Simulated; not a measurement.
**HF/STO-3G run of SiHCl2F (SMILES F[SiH](Cl)Cl)**

What is the energy change on altering one bond length of SiHCl2F at HF/STO-3G? 

The results are computed with an electronic-structure code.

62 further runs of the same task are left out: 62 set aside as unsound or not needed.

## Step 1: The structure to begin with

SiHCl2F: 5 atoms, total charge 0, spin state singlet. As SMILES, `F[SiH](Cl)Cl`. The shape is that of a PBE0-D4/def2-TZVP optimisation.

Bond lengths: F1–Si2 1.581 Å, Si2–Cl3 2.024 Å, Si2–Cl4 2.024 Å, Si2–H5 1.467 Å. Angles: F1–Si2–Cl3 108.4°, F1–Si2–Cl4 108.4°, Cl3–Si2–Cl4 110.2°, F1–Si2–H5 109.1°, Cl3–Si2–H5 110.4°, Cl4–Si2–H5 110.4°.

## Step 2: A single-point energy at HF/STO-3G

job.yaml reads:

```yaml
crystal:
  periodic: [false, false, false]
  atoms:
    - {symbol: F, position_ang: [0.035500, -0.682700, 1.466900]}
    - {symbol: Si, position_ang: [0.115700, -0.048400, 0.020800]}
    - {symbol: Cl, position_ang: [-0.511900, 1.872300, 0.131500]}
    - {symbol: Cl, position_ang: [-1.092800, -1.108700, -1.208300]}
    - {symbol: H, position_ang: [1.503300, -0.106100, -0.452400]}
basis:
  gaussian: {orbitals: STO-3G}
hamiltonian: {xc: hf}
accuracy: high
output: {orbitals: {seedname: orbitals}}
```

Started as:

```
$ dft run job.yaml --threads 1 --pin off --max-ram 3480MiB --events-out events.jsonl --progress --plain --runs-dir runs
```

Output:

```text
Warning: RAYON_NUM_THREADS=1 ignored (pool sized by the plan → 1); use --threads N
Functional definition: HF
  name "HF"
  exchange = exact_x
  correlation = 0
639 factors; integrals over basis functions are off by at most 3.2e-8 eV
mean field evaluation 1: about -35195.1438 eV, gradient 2.5e1 eV
mean field evaluation 2: about -35195.1924 eV, gradient 2.5e1 eV
mean field evaluation 4: about -35198.1584 eV, gradient 1.1e0 eV
mean field evaluation 8: about -35198.1668 eV, gradient 1.5e-5 eV
mean field -35198.16678811 eV, -1293.5087712886 hartree, gradient 1.3e-8 eV, S^2 0.000000; 0 other end points of the search recorded, 0 dependent functions left out
reference -35198.16678811 eV, -1293.5087712886 hartree; 29, 29 occupied and 4, 4 virtual orbitals, 639 factors
Total energy: -35198.16678811 eV, -1293.5087712886 hartree
```

It took 0.14 s on 1 thread of AMD EPYC 9R45 (Zen 5), shared host.

## Step 3: The distorted shape at the same level

molecule.yaml reads:

```yaml
crystal:
  periodic: [false, false, false]
  atoms:
    - {symbol: F, position_ang: [-0.380816, -0.665389, 1.608872]}
    - {symbol: Si, position_ang: [-0.300616, -0.031089, 0.162772]}
    - {symbol: Cl, position_ang: [-0.928216, 1.889611, 0.273472]}
    - {symbol: Cl, position_ang: [-1.509116, -1.091389, -1.066328]}
    - {symbol: H, position_ang: [1.503300, -0.106100, -0.452400]}
basis:
  gaussian:
    orbitals: STO-3G
accuracy: high
hamiltonian:
  xc: hf
output: {orbitals: {seedname: orbitals}}
```

Started as:

```
$ dft run molecule.yaml --threads 1 --pin off --max-ram 3480MiB --events-out events.jsonl --progress --plain --runs-dir runs
```

Output:

```text
Warning: RAYON_NUM_THREADS=1 ignored (pool sized by the plan → 1); use --threads N
[... 4 set-up lines as earlier in the session ...]
639 factors; integrals over basis functions are off by at most 4.3e-8 eV
mean field evaluation 1: about -35192.9617 eV, gradient 2.6e1 eV
mean field evaluation 2: about -35193.0030 eV, gradient 2.6e1 eV
mean field evaluation 4: about -35196.1595 eV, gradient 1.1e0 eV
mean field evaluation 8: about -35196.1676 eV, gradient 7.5e-4 eV
mean field -35196.16757639 eV, -1293.4353016133 hartree, gradient 6.5e-9 eV, S^2 0.000000; 0 other end points of the search recorded, 0 dependent functions left out
reference -35196.16757639 eV, -1293.4353016133 hartree; 29, 29 occupied and 4, 4 virtual orbitals, 639 factors
Total energy: -35196.16757639 eV, -1293.4353016133 hartree
```

It took 0.14 s on 1 thread of AMD EPYC 9R45 (Zen 5), shared host.

## Step 4: Summary of results

At HF/STO-3G:

```
                                                          quantity           value
                                         first shape: total energy  -1293.50877 Eh
                                          first shape: HOMO energy       -11.17 eV
                                          first shape: LUMO energy         7.70 eV
                                        first shape: HOMO–LUMO gap        18.87 eV
                                     distorted shape: total energy  -1293.43530 Eh
                                      distorted shape: HOMO energy       -10.10 eV
                                      distorted shape: LUMO energy         5.79 eV
                                    distorted shape: HOMO–LUMO gap        15.89 eV
energy change with the Si2–H5 bond stretched from 1.467 to 1.907 Å        1.999 eV
```

**Reading.** With the Si2–H5 bond stretched from 1.467 to 1.907 Å the energy rises by 2.00 eV (46 kcal/mol). The first shape isn't relaxed at this level, so the change isn't measured from a minimum. The minimal basis adds a large error of its own.
